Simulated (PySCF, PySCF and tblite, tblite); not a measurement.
# C4H11ClSi3: a path driven as a shift of bonds, and NMR exchange

How fast is a shift of bonds in C4H11ClSi3 (`C=CC[Si@@H]1C[Si@H](Cl)[SiH2]1`), and when do the exchanging lines merge?

Programs: PySCF 2.14.0 with density-fitted response routines of our own, and tblite 0.8.0. All values are computed, except where a source is named. Atoms count from 0 throughout.

## Step 1: The molecule as given

19 atoms, charge 0, multiplicity 1; geometry from: force field or distance geometry start.

Bonds of the start (Å): C0–C1 1.33, C0–H8 1.09, C0–H9 1.09, C1–C2 1.50, C1–H10 1.10, C2–H11 1.10, C2–H12 1.10, C2–Si3 1.84, C4–H14 1.09, C4–H15 1.10, C4–Si5 1.90, Si3–C4 1.92, Si3–H13 1.49, Si3–Si7 2.29, Si5–Cl6 2.04, Si5–H16 1.49, Si5–Si7 2.27, Si7–H17 1.49, Si7–H18 1.49.

## Step 2: GFN2-xTB relaxation, start minimum

Job settings and geometry (Å):

```
{"job": {"xc": "GFN2-xTB", "basis": "xTB", "kind": "relax"}, "charge": 0, "multiplicity": 1}
C     -2.749700     1.005800     0.733200
C     -2.105200    -0.037800     0.217900
C     -1.402300    -0.043100    -1.106100
Si     0.428200    -0.182100    -1.096300
C      1.036000    -1.553300     0.100100
Si     2.588900    -0.564200     0.561200
Cl     3.104100    -0.871900     2.507500
Si     1.489500     1.385400     0.188200
H     -3.246900     0.938300     1.700500
H     -2.829200     1.953700     0.210200
H     -2.090100    -0.972600     0.796700
H     -1.686800     0.863800    -1.663300
H     -1.830400    -0.871600    -1.680200
H      1.029300    -0.320900    -2.447100
H      1.243300    -2.496800    -0.395800
H      0.368000    -1.725700     0.954100
H      3.754500    -0.816200    -0.328400
H      0.676600     1.891000     1.327000
H      2.212500     2.427500    -0.586900
```

On the command line:

```
$ OMP_NUM_THREADS=1 python ens_run.py task.json out
```

The driver reads the study from task.json and runs its stages one after another.

Standard output:

```text
step      E/eV     max force
  0    -648.87697    2.257
  1    -648.98822    0.822
  2    -649.04709    0.510
  3    -649.08872    0.592
  4    -649.13959    0.663
  5    -649.18814    0.456
  6    -649.21767    0.401
  7    -649.23786    0.355
  8    -649.26059    0.371
  9    -649.28116    0.349
 10    -649.29699    0.307
 11    -649.30675    0.234
 12    -649.31417    0.214
 13    -649.32167    0.180
 14    -649.32792    0.180
 15    -649.33212    0.148
 16    -649.33474    0.118
 17    -649.33645    0.090
 18    -649.33808    0.124
 19    -649.33991    0.132
 20    -649.34160    0.101
 21    -649.34302    0.102
 22    -649.34433    0.092
 23    -649.34568    0.103
 24    -649.34716    0.091
 25    -649.34883    0.088
 26    -649.35078    0.098
 27    -649.35311    0.122
 28    -649.35567    0.120
 29    -649.35796    0.098
 30    -649.35984    0.098
 31    -649.36173    0.131
 32    -649.36400    0.181
 33    -649.36654    0.168
 34    -649.36906    0.122
 35    -649.37140    0.125
 36    -649.37375    0.130
 37    -649.37631    0.176
 38    -649.37876    0.149
 39    -649.38064    0.120
 40    -649.38211    0.096
 41    -649.38338    0.077
 42    -649.38435    0.076
 43    -649.38506    0.056
 44    -649.38576    0.055
 45    -649.38678    0.092
 46    -649.38828    0.116
 47    -649.39009    0.109
 48    -649.39162    0.108
 49    -649.39271    0.084
 50    -649.39357    0.060
 51    -649.39432    0.063
 52    -649.39505    0.094
 53    -649.39584    0.119
 54    -649.39680    0.100
 55    -649.39769    0.067
 56    -649.39851    0.077
 57    -649.39943    0.090
 58    -649.40066    0.133
 59    -649.40248    0.148
 60    -649.40481    0.130
 61    -649.40716    0.130
 62    -649.40938    0.127
 63    -649.40909    0.225
 64    -649.41351    0.134
 65    -649.41555    0.100
 66    -649.41975    0.115
 67    -649.42144    0.123
 68    -649.42351    0.123
 69    -649.42504    0.101
 70    -649.42702    0.087
 71    -649.42802    0.089
 72    -649.43016    0.105
 73    -649.43222    0.119
 74    -649.43456    0.132
 75    -649.43709    0.133
 76    -649.43993    0.150
 77    -649.44181    0.144
 78    -649.44503    0.152
 79    -649.44753    0.158
 80    -649.45179    0.117
 81    -649.45398    0.104
 82    -649.45572    0.077
 83    -649.45645    0.079
 84    -649.45735    0.068
 85    -649.45858    0.081
 86    -649.45999    0.083
 87    -649.46077    0.094
 88    -649.46156    0.077
 89    -649.46238    0.059
 90    -649.46304    0.058
 91    -649.46360    0.049
 92    -649.46415    0.056
 93    -649.46482    0.056
 94    -649.46557    0.076
 95    -649.46637    0.060
 96    -649.46711    0.050
 97    -649.46777    0.062
 98    -649.46826    0.049
 99    -649.46865    0.036
100    -649.46896    0.034
101    -649.46923    0.032
102    -649.46944    0.038
103    -649.46959    0.032
104    -649.46972    0.031
105    -649.46983    0.024
106    -649.46993    0.027
107    -649.47001    0.024
108    -649.47010    0.030
109    -649.47019    0.027
110    -649.47027    0.016
111    -649.47031    0.017
112    -649.47035    0.017
113    -649.47041    0.025
114    -649.47048    0.026
115    -649.47055    0.018
116    -649.47061    0.016
117    -649.47064    0.014
118    -649.47068    0.014
119    -649.47072    0.015
120    -649.47076    0.017
121    -649.47079    0.014
122    -649.47081    0.011
123    -649.47084    0.013
124    -649.47088    0.014
125    -649.47093    0.015
126    -649.47096    0.012
127    -649.47099    0.017
128    -649.47102    0.019
129    -649.47105    0.013
130    -649.47108    0.008
131    -649.47109    0.008
132    -649.47110    0.010
133    -649.47112    0.013
134    -649.47115    0.017
135    -649.47118    0.017
136    -649.47121    0.016
137    -649.47124    0.015
138    -649.47126    0.012
139    -649.47127    0.009
140    -649.47128    0.007
141    -649.47129    0.012
142    -649.47131    0.019
143    -649.47134    0.023
144    -649.47139    0.028
145    -649.47144    0.025
146    -649.47150    0.016
147    -649.47155    0.017
148    -649.47159    0.020
149    -649.47162    0.020
150    -649.47165    0.015
151    -649.47168    0.014
152    -649.47172    0.019
153    -649.47178    0.026
154    -649.47183    0.025
155    -649.47189    0.017
156    -649.47193    0.014
157    -649.47198    0.018
158    -649.47206    0.026
159    -649.47218    0.033
160    -649.47231    0.028
161    -649.47242    0.022
162    -649.47249    0.021
163    -649.47255    0.019
164    -649.47263    0.020
165    -649.47271    0.020
166    -649.47277    0.019
167    -649.47280    0.014
168    -649.47283    0.013
169    -649.47286    0.011
170    -649.47289    0.011
171    -649.47292    0.009
172    -649.47294    0.008
173    -649.47296    0.007
174    -649.47297    0.008
175    -649.47298    0.007
176    -649.47298    0.006
177    -649.47299    0.004
178    -649.47299    0.005
179    -649.47300    0.004
180    -649.47300    0.003
181    -649.47300    0.004
182    -649.47300    0.003
```

Relaxing gained 0.596 eV and moved the atoms by 0.86 Å on average (rms).

## Step 3: Relaxed scan, to the middle

Job settings and geometry (Å):

```
{"job": {"xc": "GFN2-xTB", "basis": "xTB", "coordinate": [["d", [3, 2], 1], ["d", [3, 0], -1]], "kind": "drive"}, "charge": 0, "multiplicity": 1}
C     -2.212956     0.992803     1.045695
C     -1.818043    -0.108245     0.430125
C     -1.580882    -0.219287    -1.031251
Si     0.298063    -0.093912    -1.407127
C      1.269488    -1.466037    -0.443472
Si     2.118941    -0.466832     0.976742
Cl     1.191088    -0.876641     2.747747
Si     1.415823     1.499834    -0.086893
H     -2.345770     1.034070     2.112928
H     -2.432666     1.896752     0.500073
H     -1.606453    -0.998880     1.007059
H     -2.105466     0.577152    -1.558860
H     -1.964549    -1.171093    -1.399773
H      0.440078    -0.247810    -2.867619
H      2.016480    -1.932603    -1.084224
H      0.640658    -2.281312    -0.089087
H      3.503411    -0.894571     1.204566
H      0.664764     2.508122     0.668134
H      2.498188     2.257741    -0.732223
```

Standard output:

```text
point  coordinate     E/eV
  0     -1.603     -649.46047
  1     -1.450     -649.42888
  2     -1.299     -649.37236
  3     -1.151     -649.28761
  4     -1.003     -649.18748
  5     -0.858     -649.04782
  6     -0.715     -648.85285
  7     -0.568     -648.61215
  8     -0.413     -648.32826
  9     -0.240     -648.02130
 10      0.013     -648.00618
```

The highest point is number 10, 33.5 kcal/mol above the first.

## Step 4: Relaxed scan, from the middle, back

Job settings and geometry (Å):

```
{"job": {"xc": "GFN2-xTB", "basis": "xTB", "coordinate": [["d", [3, 2], 1], ["d", [3, 0], -1]], "kind": "drive"}, "charge": 0, "multiplicity": 1}
C     -1.645943    -0.188888     0.816521
C     -2.168174    -0.356773    -0.470726
C     -1.892047     0.574156    -1.477554
Si    -0.065385    -0.339232    -0.677593
C      1.142220    -1.323660     0.545229
Si     2.374096     0.053990     1.065492
Cl     2.249302     0.388009     3.066802
Si     1.251724     1.550292    -0.329096
H     -1.780596    -0.986664     1.524814
H     -1.616667     0.795764     1.250873
H     -2.506112    -1.342746    -0.754907
H     -1.907289     1.617950    -1.205109
H     -2.282939     0.380937    -2.465196
H     -0.014324    -1.262344    -1.837989
H      1.653268    -2.148985     0.051247
H      0.649800    -1.765577     1.411678
H      3.776625    -0.324146     0.857516
H      0.683329     2.820283     0.150495
H      2.035378     1.913172    -1.518495
```

Standard output:

```text
point  coordinate     E/eV
  0     -0.162     -648.02786
  1     -0.377     -648.22120
  2     -0.556     -648.59383
  3     -0.698     -648.84246
  4     -0.839     -649.04226
  5     -0.980     -649.19739
  6     -1.121     -649.30144
  7     -1.264     -649.36421
```

## Step 5: Relaxed scan, from the middle, on

job is that of step 4.

Standard output:

```text
point  coordinate     E/eV
  0      0.228     -648.19994
  1      0.403     -648.45399
  2      0.560     -648.71706
  3      0.705     -648.95401
  4      0.841     -649.12833
  5      0.978     -649.25359
  6      1.115     -649.33448
  7      1.254     -649.36901
```

## Step 6: Nudged elastic band, leg 1

Job settings and geometry (Å):

```
{"job": {"xc": "GFN2-xTB", "basis": "xTB", "kind": "neb"}, "charge": 0, "multiplicity": 1}
C     -2.226187     0.950148     1.081697
C     -1.813043    -0.137350     0.454265
C     -1.593826    -0.235426    -1.010837
Si     0.278281    -0.090159    -1.412166
C      1.277790    -1.443287    -0.450416
Si     2.131428    -0.423186     0.952276
Cl     1.221918    -0.819515     2.736017
Si     1.396141     1.526787    -0.120743
H     -2.345069     0.981861     2.150877
H     -2.475012     1.851900     0.545062
H     -1.572249    -1.025745     1.023228
H     -2.134334     0.558566    -1.526063
H     -1.972065    -1.189040    -1.380502
H      0.402832    -0.253941    -2.873141
H      2.023317    -1.904969    -1.096447
H      0.663633    -2.263864    -0.082831
H      3.520587    -0.839389     1.172747
H      0.643975     2.533366     0.635654
H      2.462073     2.290659    -0.785902
```

Standard output:

```text
image   E - E0 / eV
  0       0.0000
  1       0.0933
  2       1.0496
  3       7.8021
  4       0.4083
  5       0.0628
  6       0.0236
```

The run did not converge, so its numbers are no properties of the molecule.

## Step 7: Saddle search, leg 1

Job settings and geometry (Å):

```
{"job": {"xc": "GFN2-xTB", "basis": "xTB", "kind": "saddle"}, "charge": 0, "multiplicity": 1}
C     -1.642588    -0.191811     0.816311
C     -2.164819    -0.359696    -0.470936
C     -1.888693     0.571233    -1.477765
Si    -0.062031    -0.342155    -0.677803
C      1.145574    -1.326583     0.545018
Si     2.377451     0.051067     1.065281
Cl     2.252656     0.385086     3.066591
Si     1.255078     1.547369    -0.329307
H     -1.777241    -0.989587     1.524603
H     -1.613313     0.792841     1.250662
H     -2.502757    -1.345669    -0.755118
H     -1.903934     1.615027    -1.205320
H     -2.279584     0.378014    -2.465406
H     -0.010970    -1.265267    -1.838199
H      1.656623    -2.151908     0.051036
H      0.653155    -1.768500     1.411467
H      3.779979    -0.327069     0.857306
H      0.686683     2.817360     0.150285
H      2.038732     1.910249    -1.518706
```

Standard output:

```text
step      E/eV     max force
  0    -648.00618   0.2860
  1    -648.00811   0.0764
  2    -648.01128   0.0923
  3    -648.01229   0.0702
  4    -648.01260   0.0575
  5    -648.01190   0.0941
  6    -648.01312   0.0051
  7    -648.01318   0.0069
  8    -648.01319   0.0000
lowest wavenumbers (cm-1): -331.3 29.0 81.7 117.0 127.9 140.2
```

Point group C1; 1 imaginary mode, 331i cm⁻¹, carried by C0, Si3, C2, C1. Steps downhill from it reached both ends.

## Step 8: Shieldings, start: CAM-B3LYP/pcSseg-1

Job settings and geometry (Å):

```
{"job": {"kind": "nmr", "xc": "CAM-B3LYP", "basis": "pcSseg-1", "pop": false}, "charge": 0, "multiplicity": 1}
C     -2.212956     0.992803     1.045695
C     -1.818043    -0.108245     0.430125
C     -1.580882    -0.219287    -1.031251
Si     0.298063    -0.093912    -1.407127
C      1.269488    -1.466037    -0.443472
Si     2.118941    -0.466832     0.976742
Cl     1.191088    -0.876641     2.747747
Si     1.415823     1.499834    -0.086893
H     -2.345770     1.034070     2.112928
H     -2.432666     1.896752     0.500073
H     -1.606453    -0.998880     1.007059
H     -2.105466     0.577152    -1.558860
H     -1.964549    -1.171093    -1.399773
H      0.440078    -0.247810    -2.867619
H      2.016480    -1.932603    -1.084224
H      0.640658    -2.281312    -0.089087
H      3.503411    -0.894571     1.204566
H      0.664764     2.508122     0.668134
H      2.498188     2.257741    -0.732223
```

Standard output:

```text
coarse grid: 17664 points
cycle   1  E = -1487.5019656142  dE =  7.909e-01  |g| = 4.719e-01  |ddm| = 3.976e+00
cycle   2  E = -1487.5245495475  dE = -2.258e-02  |g| = 4.087e-01  |ddm| = 8.651e-01
cycle   3  E = -1487.5661502217  dE = -4.160e-02  |g| = 3.194e-02  |ddm| = 4.208e-01
cycle   4  E = -1487.5664226238  dE = -2.724e-04  |g| = 1.903e-02  |ddm| = 6.884e-02
cycle   5  E = -1487.5665212511  dE = -9.863e-05  |g| = 3.909e-03  |ddm| = 2.588e-02
cycle   6  E = -1487.5665254154  dE = -4.164e-06  |g| = 7.021e-04  |ddm| = 5.706e-03
final grid: 151448 points
cycle   7  E = -1487.6151092922  dE = -2.335e-05  |g| = 3.517e-03  |ddm| = 1.656e-02
cycle   8  E = -1487.6151099683  dE = -6.762e-07  |g| = 3.183e-03  |ddm| = 6.741e-03
cycle   9  E = -1487.6151125142  dE = -2.546e-06  |g| = 2.668e-04  |ddm| = 3.255e-03
cycle  10  E = -1487.6151125273  dE = -1.309e-08  |g| = 1.518e-04  |ddm| = 4.169e-04
cycle  11  E = -1487.6151125331  dE = -5.725e-09  |g| = 3.598e-05  |ddm| = 1.617e-04
cycle  12  E = -1487.6151125334  dE = -3.151e-10  |g| = 1.136e-05  |ddm| = 4.246e-05
converged SCF energy = -1487.6151125334

GIAO shielding tensors (ppm)
atom      isotropic    diamagn.    paramagn.     s11        s22        s33       span
  0 C       60.352     254.243    -193.891    -56.361     80.818    156.600    212.961
  1 C       37.669     258.964    -221.295    -92.225     41.035    164.197    256.422
  2 C      159.623     253.051     -93.427    150.256    153.559    175.055     24.799
  3 Si     360.001     881.039    -521.038    299.118    382.047    398.839     99.721
  4 C      171.461     259.865     -88.404    147.710    175.084    191.590     43.879
  5 Si     326.296     878.575    -552.279    265.375    350.435    363.078     97.703
  6 Cl     970.888    1150.322    -179.433    897.568    971.091   1044.007    146.439
  7 Si     413.378     881.268    -467.890    330.407    415.069    494.657    164.250
  8 H       26.351      30.962      -4.611     22.894     25.815     30.343      7.449
  9 H       26.414      32.147      -5.733     22.295     26.102     30.845      8.550
 10 H       25.372      34.516      -9.143     22.692     25.735     27.690      4.999
 11 H       30.006      31.926      -1.920     26.184     28.265     35.568      9.385
 12 H       29.846      31.008      -1.162     26.523     27.288     35.726      9.203
 13 H       26.792      30.140      -3.348     23.390     24.892     32.094      8.704
 14 H       30.729      30.873      -0.145     26.245     28.647     37.295     11.050
 15 H       31.045      33.629      -2.584     27.606     28.637     36.892      9.286
 16 H       25.932      28.187      -2.255     21.647     24.633     31.516      9.869
 17 H       27.547      30.702      -3.155     24.528     26.046     32.067      7.539
 18 H       27.702      29.792      -2.091     24.725     25.355     33.026      8.301
```

Wall time 60 s (1 thread of Arm Neoverse V1, shared host); peak memory 1.2 GiB.

In short: HOMO -8.42 eV, LUMO 0.08 eV; dipole 1.92 D.

## Step 9: Shieldings, saddle of leg 1: CAM-B3LYP/pcSseg-1

Job settings and geometry (Å):

```
{"job": {"kind": "nmr", "xc": "CAM-B3LYP", "basis": "pcSseg-1", "pop": false}, "charge": 0, "multiplicity": 1}
C     -1.552141    -0.079244     0.847851
C     -2.137509    -0.324837    -0.387844
C     -1.879644     0.526876    -1.481894
Si    -0.053399    -0.372751    -0.766165
C      1.185074    -1.362834     0.426283
Si     2.302897     0.034007     1.123582
Cl     1.951239     0.325753     3.110699
Si     1.237555     1.528761    -0.320819
H     -1.660231    -0.807264     1.633887
H     -1.437341     0.935946     1.188926
H     -2.539568    -1.308724    -0.579993
H     -1.865477     1.588671    -1.286518
H     -2.343619     0.273150    -2.422849
H     -0.097002    -1.360387    -1.878315
H      1.779092    -2.063757    -0.159840
H      0.721635    -1.963789     1.208280
H      3.735169    -0.276579     1.069813
H      0.618261     2.773249     0.159068
H      2.035009     1.933755    -1.484154
```

Standard output:

```text
coarse grid: 17664 points
cycle   1  E = -1487.4125067610  dE =  1.056e+00  |g| = 5.029e-01  |ddm| = 4.072e+00
cycle   2  E = -1487.4337653930  dE = -2.126e-02  |g| = 4.450e-01  |ddm| = 9.791e-01
cycle   3  E = -1487.4828487796  dE = -4.908e-02  |g| = 4.142e-02  |ddm| = 5.004e-01
cycle   4  E = -1487.4832346487  dE = -3.859e-04  |g| = 2.668e-02  |ddm| = 9.041e-02
cycle   5  E = -1487.4834198730  dE = -1.852e-04  |g| = 3.836e-03  |ddm| = 4.049e-02
cycle   6  E = -1487.4834241527  dE = -4.280e-06  |g| = 1.610e-03  |ddm| = 8.305e-03
final grid: 151448 points
cycle   7  E = -1487.5315899942  dE = -2.257e-05  |g| = 4.642e-03  |ddm| = 1.788e-02
cycle   8  E = -1487.5315897646  dE =  2.296e-07  |g| = 4.779e-03  |ddm| = 1.010e-02
cycle   9  E = -1487.5315956276  dE = -5.863e-06  |g| = 4.707e-04  |ddm| = 5.125e-03
cycle  10  E = -1487.5315956774  dE = -4.979e-08  |g| = 1.876e-04  |ddm| = 6.831e-04
cycle  11  E = -1487.5315956873  dE = -9.909e-09  |g| = 3.936e-05  |ddm| = 2.778e-04
cycle  12  E = -1487.5315956879  dE = -5.152e-10  |g| = 1.274e-05  |ddm| = 7.727e-05
converged SCF energy = -1487.5315956879

GIAO shielding tensors (ppm)
atom      isotropic    diamagn.    paramagn.     s11        s22        s33       span
  0 C      105.052     259.595    -154.544     38.935    110.954    165.266    126.331
  1 C       23.841     260.960    -237.119   -106.742     10.224    168.041    274.782
  2 C      120.900     259.187    -138.287     75.725    122.253    164.723     88.998
  3 Si     515.528     874.788    -359.261    393.697    533.221    619.666    225.969
  4 C      126.868     262.326    -135.458     98.224    111.149    171.231     73.007
  5 Si     339.001     878.191    -539.190    261.487    352.848    402.667    141.180
  6 Cl     990.528    1149.008    -158.480    956.687    984.326   1030.570     73.884
  7 Si     369.213     880.597    -511.384    241.614    373.563    492.461    250.848
  8 H       28.622      33.633      -5.011     25.976     27.643     32.246      6.270
  9 H       26.365      33.846      -7.482     23.479     25.196     30.419      6.940
 10 H       22.860      31.657      -8.797     18.347     24.696     25.539      7.192
 11 H       28.754      33.332      -4.578     25.238     26.814     34.211      8.973
 12 H       29.723      31.393      -1.669     26.185     28.632     34.353      8.168
 13 H       25.479      29.951      -4.471     19.591     26.813     30.034     10.443
 14 H       31.043      32.756      -1.713     27.761     30.446     34.923      7.162
 15 H       31.038      34.267      -3.229     27.607     30.744     34.763      7.156
 16 H       26.285      28.011      -1.727     21.856     25.164     31.834      9.977
 17 H       26.692      29.727      -3.035     23.440     25.121     31.515      8.074
 18 H       26.891      29.480      -2.589     24.077     25.442     31.154      7.077
```

Wall time 60 s (1 thread of Arm Neoverse V1, shared host); peak memory 1.2 GiB.

Key values: HOMO -7.04 eV, LUMO -0.39 eV; dipole 2.32 D.

(Continued in part 2 of 2.)
